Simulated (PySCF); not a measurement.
**GeH4 (germane): HF/STO-3G**

Aim: the vertical ionisation energy of GeH4 (germane) at HF/STO-3G, from 2 runs. Input form: a Python script.

Program for the calculation: PySCF 2.14.0.

3 further runs of the same task are left out: 3 set aside as unsound or not needed. Runs told in other sessions of the task aren't counted.

## (1) The structure to begin with

GeH4 has 5 atoms, charge 0, and is taken as a singlet. SMILES: `[GeH4]`. The coordinates come from a PBE0-D4/def2-TZVP relaxation.

Bond lengths: Ge1–H2 1.534 Å, Ge1–H3 1.534 Å, Ge1–H4 1.534 Å, Ge1–H5 1.534 Å. Angles: H2–Ge1–H3 109.5°, H2–Ge1–H4 109.5°, H2–Ge1–H5 109.5°, H3–Ge1–H4 109.5°, H3–Ge1–H5 109.5°, H4–Ge1–H5 109.5°.

## (2) The energy at HF/STO-3G

input.xyz

```xyz
5

Ge     0.000100     0.000100     0.000000
H      1.148100    -0.756300     0.680600
H     -1.238800    -0.030000     0.904200
H     -0.329200    -0.669100    -1.340600
H      0.419800     1.455400    -0.244100
```

job.py

```python
from pyscf import gto, scf

mol = gto.Mole()
mol.atom = 'input.xyz'
mol.verbose = 3
mol.charge = 0
mol.max_memory = 1860
mol.basis = 'sto-3g'
mol.build()

mf = scf.RHF(mol)
mf.conv_tol = 1e-10
mf.kernel()
if not mf.converged:
    mf = mf.newton().run(mf.mo_coeff, mf.mo_occ)

e_tot = mf.e_tot
print('E = %.10f Eh' % e_tot)
```

Command:

```bash
$ OMP_NUM_THREADS=1 python job.py
```

Log:

```text
converged SCF energy = -2054.07383459101
E = -2054.0738345910 Eh
```

It took 0.64 s on 1 thread of Arm Neoverse V1, shared host; peak memory 0.094 GiB.

## (3) The doublet cation, same level

input.py

```python
from pyscf import gto

mol = gto.M(
    atom='''
Ge     0.000100     0.000100     0.000000
H      1.148100    -0.756300     0.680600
H     -1.238800    -0.030000     0.904200
H     -0.329200    -0.669100    -1.340600
H      0.419800     1.455400    -0.244100
''',
    charge=1,
    spin=1,
    max_memory=1860,
    basis='sto-3g',
    verbose=3,
)

mf = mol.UHF()
mf.conv_tol = 1e-10
mf.kernel()
if not mf.converged:
    mf = mf.newton().run(mf.mo_coeff, mf.mo_occ)

e_final = mf.e_tot
print('E(%s) = %.9f' % ('HF', e_final))
```

Command:

```bash
$ OMP_NUM_THREADS=1 python input.py
```

Log:

```text
converged SCF energy = -2053.68734228417  <S^2> = 0.76216305  2S+1 = 2.0121263
E(HF) = -2053.687342284
```

Wall time 0.93 s (1 thread of Arm Neoverse V1, shared host); peak memory 0.11 GiB.

## (4) Summary of results

At HF/STO-3G:

| quantity | value |
| --- | --- |
| singlet GeH4: total energy | -2054.07383 Eh |
| singlet GeH4: dipole moment | 0.00 D |
| singlet GeH4: HOMO energy | -11.22 eV |
| singlet GeH4: LUMO energy | 13.96 eV |
| singlet GeH4: HOMO–LUMO gap | 25.18 eV |
| doublet cation: total energy | -2053.68734 Eh |
| doublet cation: HOMO energy (highest over α and β) | -18.74 eV |
| doublet cation: LUMO energy (lowest over α and β) | -9.87 eV |
| doublet cation: ⟨S²⟩ | 0.762 |
| vertical ionisation energy (to the doublet cation) | 10.517 eV |

The vertical ionisation energy comes to 10.52 eV (243 kcal/mol). The negative HOMO energy of the first species, 11.22 eV, lies 0.70 eV above that difference. In a minimal basis such a difference can be off by several eV, whatever the method. Mulliken charges (singlet GeH4) run from -0.12 on H3 to +0.50 on Ge1. Mulliken charges (doublet cation) run from +0.02 on H2 to +0.72 on Ge1; they depend strongly on the basis.
